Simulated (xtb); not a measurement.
# BSiNH3Cl2 (SMILES N[SiH]B(Cl)Cl): levels of theory compared

Aim: a comparison of 3 runs (GFN2-xTB, GFN0-xTB, GFN1-xTB) of BSiNH3Cl2. 

Program for the calculation: xtb 6.7.1.

2 further runs of the same task are left out: 2 set aside as unsound or not needed.

**1. Starting point**

The species is BSiNH3Cl2 (8 atoms), meant as a doublet with charge 0. As SMILES, `N[SiH]B(Cl)Cl`. Geometry: relaxed at GFN2-xTB. This is one conformer, not always the lowest.

Bond lengths: N1–Si2 1.714 Å, Si2–B3 1.883 Å, B3–Cl4 1.769 Å, B3–Cl5 1.775 Å, N1–H6 1.006 Å, N1–H7 1.006 Å, Si2–H8 1.457 Å. Angles: N1–Si2–B3 121.4°, Si2–B3–Cl4 123.0°, Si2–B3–Cl5 120.2°, Cl4–B3–Cl5 116.8°, N1–Si2–H8 105.1°, B3–Si2–H8 133.5°, Si2–N1–H6 123.9°, Si2–N1–H7 120.9°, H6–N1–H7 111.7°.

**2. Energy and forces at GFN2-xTB (run 1)**

File .CHRG:

```
0
```

File .UHF:

```
1
```

File mol.xyz:

```xyz
8

N     -0.47204000     0.59048000     1.41036000
Si     0.02109000    -0.61593000     0.29671000
B      0.34258000    -0.20779000    -1.51324000
Cl     0.71495000    -1.44026000    -2.72587000
Cl     0.28252000     1.47530000    -2.07363000
H     -0.39589000     0.49687000     2.40901000
H     -0.53824000     1.55501000     1.13190000
H      0.04502000    -1.85368000     1.06476000
```

The run is started by

```sh
$ xtb mol.xyz --json --gfn 2 --grad > mol.out 2> xtb.err
```

Standard output:

```text
* xtb version 6.7.1
[...]
          :  # basis functions                  41          :
[...]
          :  # electrons                        29          :
[...]
          :  Hamiltonian                  GFN2-xTB          :
[...]
          :  net charge                          0          :
          :  unpaired electrons                  1          :
[...]
   *** convergence criteria satisfied after 16 iterations ***
[...]
         ::                     SUMMARY                     ::
         :::::::::::::::::::::::::::::::::::::::::::::::::::::
         :: total energy             -16.546240575379 Eh    ::
         :: gradient norm              0.000863997819 Eh/a0 ::
         :: HOMO-LUMO gap              2.250806789050 eV    ::
         ::.................................................::
         :: SCC energy               -16.636478766497 Eh    ::
         :: -> isotropic ES            0.058407443486 Eh    ::
         :: -> anisotropic ES         -0.000722191483 Eh    ::
         :: -> anisotropic XC          0.000371840376 Eh    ::
         :: -> dispersion             -0.006087123749 Eh    ::
         :: repulsion energy           0.090238191119 Eh    ::
         :: add. restraining           0.000000000000 Eh    ::
         :: total charge               0.000000000000 e     ::
         :::::::::::::::::::::::::::::::::::::::::::::::::::::
[...]
        15        1.0000           -0.2984751              -8.1219 (HOMO)
        16                         -0.2157595              -5.8711 (LUMO)
[...]
     #   Z          covCN         q      C6AA      α(0)
     1   7 N        2.541    -0.385    29.995     8.134
     2  14 Si       2.739     0.399   179.226    29.400
     3   5 B        2.593     0.274    17.901     7.191
     4  17 Cl       0.904    -0.291   108.440    15.931
     5  17 Cl       0.911    -0.292   108.469    15.933
     6   1 H        0.861     0.176     1.237     1.743
     7   1 H        0.861     0.174     1.249     1.751
     8   1 H        0.920    -0.055     4.223     3.214
[...]
molecular dipole:
                 x           y           z       tot (Debye)
 q only:       -0.325      -0.154       2.118
   full:       -0.183       0.040       1.601       4.098
molecular quadrupole (traceless):
[...]
          | TOTAL ENERGY              -16.546240575379 Eh   |
          | GRADIENT NORM               0.000863997819 Eh/α |
          | HOMO-LUMO GAP               2.250806789050 eV   |
           -------------------------------------------------
[...]
```

Standard error:

```text
normal termination of xtb
```

It took 0.033 s on 1 thread of AMD EPYC 9R45 (Zen 5), shared host.

**3. Energy and gradient at GFN0-xTB (run 2)**

mol.xyz is that of step 2.

The run is started by

```sh
$ xtb mol.xyz --gfn 0 --uhf 1 --grad > out.txt
```

Standard output:

```text
* xtb version 6.7.1
[...]
          :  # basis functions                  44          :
[...]
          :  # electrons                        29          :
[...]
 Zeroth order Hamiltonian       ...        0 min,  0.000 sec ( 14.240%)
[...]
         ::                     SUMMARY                     ::
         :::::::::::::::::::::::::::::::::::::::::::::::::::::
         :: total energy             -16.251545826381 Eh    ::
         :: gradient norm              0.035049571960 Eh/a0 ::
         :: HOMO-LUMO gap              2.011287828115 eV    ::
         ::.................................................::
         :: H0 energy                -16.208149824493 Eh    ::
         :: repulsion energy           0.109939511176 Eh    ::
         :: electrostat energy        -0.150785207305 Eh    ::
         :: -> Gsolv                   0.000000000000 Eh    ::
         ::    -> Gsasa                0.000000000000 Eh    ::
         ::    -> Gshift               0.000000000000 Eh    ::
         :: dispersion energy         -0.002550305758 Eh    ::
         :: short-range corr.         -0.000000000000 Eh    ::
         :: add. restraining           0.000000000000 Eh    ::
         :: total charge              -0.000000000000 e     ::
         :::::::::::::::::::::::::::::::::::::::::::::::::::::
[...]
        15        1.0000           -0.3120857              -8.4923 (HOMO)
        16                         -0.2381723              -6.4810 (LUMO)
[...]
     #   Z          covCN         q      C6AA      α(0)
     1   7 N        2.541    -1.329    71.301    12.640
     2  14 Si       2.739     0.713   188.830    29.458
     3   5 B        2.593    -0.020    37.920    10.158
     4  17 Cl       0.904    -0.147   101.734    15.418
     5  17 Cl       0.911    -0.133   101.296    15.385
     6   1 H        0.861     0.474     0.365     0.946
     7   1 H        0.861     0.484     0.352     0.930
     8   1 H        0.920    -0.043     3.927     3.099
[...]
          | TOTAL ENERGY              -16.251545826381 Eh   |
          | GRADIENT NORM               0.035049571960 Eh/α |
          | HOMO-LUMO GAP               2.011287828115 eV   |
           -------------------------------------------------
[...]
```

Standard error:

```text
normal termination of xtb
```

Wall time 0.029 s (1 thread of AMD EPYC 9R45 (Zen 5), shared host).

**4. Energy and gradient at GFN1-xTB (run 3)**

.CHRG is that of step 2.

.UHF is that of step 2.

File coord:

```
$coord
     -0.892026319868      1.115845482069      2.665194137127  n
      0.039854323968     -1.163939011941      0.560700638438  si
      0.647382375774     -0.392666191436     -2.859609160829  b
      1.351059692801     -2.721696948254     -5.151147751334  cl
      0.533885424729      2.787912951660     -3.918592783808  cl
     -0.748123675478      0.938948219543      4.552369131485  h
     -1.017126189319      2.938543021054      2.138981000464  h
      0.085075470131     -3.502947522696      2.012104788457  h
$end
```

The run is started by

```sh
$ xtb coord --grad --gfn 1 --json > xtb.out 2> xtb.err
```

Standard output:

```text
* xtb version 6.7.1
[...]
          :  # basis functions                  44          :
[...]
          :  # electrons                        29          :
[...]
          :  Hamiltonian                  GFN1-xTB          :
[...]
          :  net charge                          0          :
          :  unpaired electrons                  1          :
[...]
   *** convergence criteria satisfied after 11 iterations ***
[...]
         ::                     SUMMARY                     ::
         :::::::::::::::::::::::::::::::::::::::::::::::::::::
         :: total energy             -16.626950471761 Eh    ::
         :: gradient norm              0.026827620819 Eh/a0 ::
         :: HOMO-LUMO gap              2.499805016384 eV    ::
         ::.................................................::
         :: SCC energy               -16.733260714781 Eh    ::
         :: -> electrostatic           0.021497955660 Eh    ::
         :: repulsion energy           0.109823279834 Eh    ::
         :: dispersion energy         -0.003513036815 Eh    ::
         :: halogen bond corr.         0.000000000000 Eh    ::
         :: add. restraining           0.000000000000 Eh    ::
         :: total charge              -0.000000000000 e     ::
         :::::::::::::::::::::::::::::::::::::::::::::::::::::
[...]
        15        1.0000           -0.3193240              -8.6892 (HOMO)
        16                         -0.2274579              -6.1894 (LUMO)
[...]
     #   Z sym  total        # sym  WBO       # sym  WBO       # sym  WBO
 ---------------------------------------------------------------------------
     1   7 n    3.255 --     2 si   1.396     7 h    0.900     6 h    0.900
     2  14 si   4.022 --     1 n    1.396     3 b    1.355     8 h    0.915
                             5 cl   0.149     4 cl   0.127
     3   5 b    3.391 --     2 si   1.355     4 cl   0.982     5 cl   0.962
     4  17 cl   1.164 --     3 b    0.982     2 si   0.127
     5  17 cl   1.168 --     3 b    0.962     2 si   0.149
     6   1 h    0.946 --     1 n    0.900
     7   1 h    0.950 --     1 n    0.900
     8   1 h    0.998 --     2 si   0.915
 ---------------------------------------------------------------------------
[...]
          | TOTAL ENERGY              -16.626950471761 Eh   |
          | GRADIENT NORM               0.026827620819 Eh/α |
          | HOMO-LUMO GAP               2.499805016384 eV   |
           -------------------------------------------------
[...]
```

Standard error:

```text
normal termination of xtb
```

It took 0.034 s on 1 thread of AMD EPYC 9R45 (Zen 5), shared host.

**5. Overview of the runs**

```tsv
run	level	energy (Eh)	dipole moment (D)	HOMO energy (eV)	LUMO energy (eV)	wall time
1	GFN2-xTB	-16.546241	4.10	-8.12	-5.87	0.033 s
2	GFN0-xTB	-16.251546	1.93	-8.49	-6.48	0.029 s
3	GFN1-xTB	-16.626950	5.20	-8.69	-6.19	0.034 s
```

**6. Summary of results**

```
                          quantity         value
               run 3: total energy  -16.62695 Eh
              run 3: dipole moment        5.20 D
run 3: HOMO energy (partly filled)      -8.69 eV
                run 3: LUMO energy      -6.19 eV
          run 3: dispersion energy  -9.22 kJ/mol
   run 3: largest force on an atom    0.706 eV/Å
```

The dipole moment (its size) runs from 1.93 D (GFN0-xTB) to 5.20 D (GFN1-xTB). Force-field and semi-empirical energies have zeros of their own, so their totals don't compare. All runs together took 0.096 s, the longest 0.034 s.
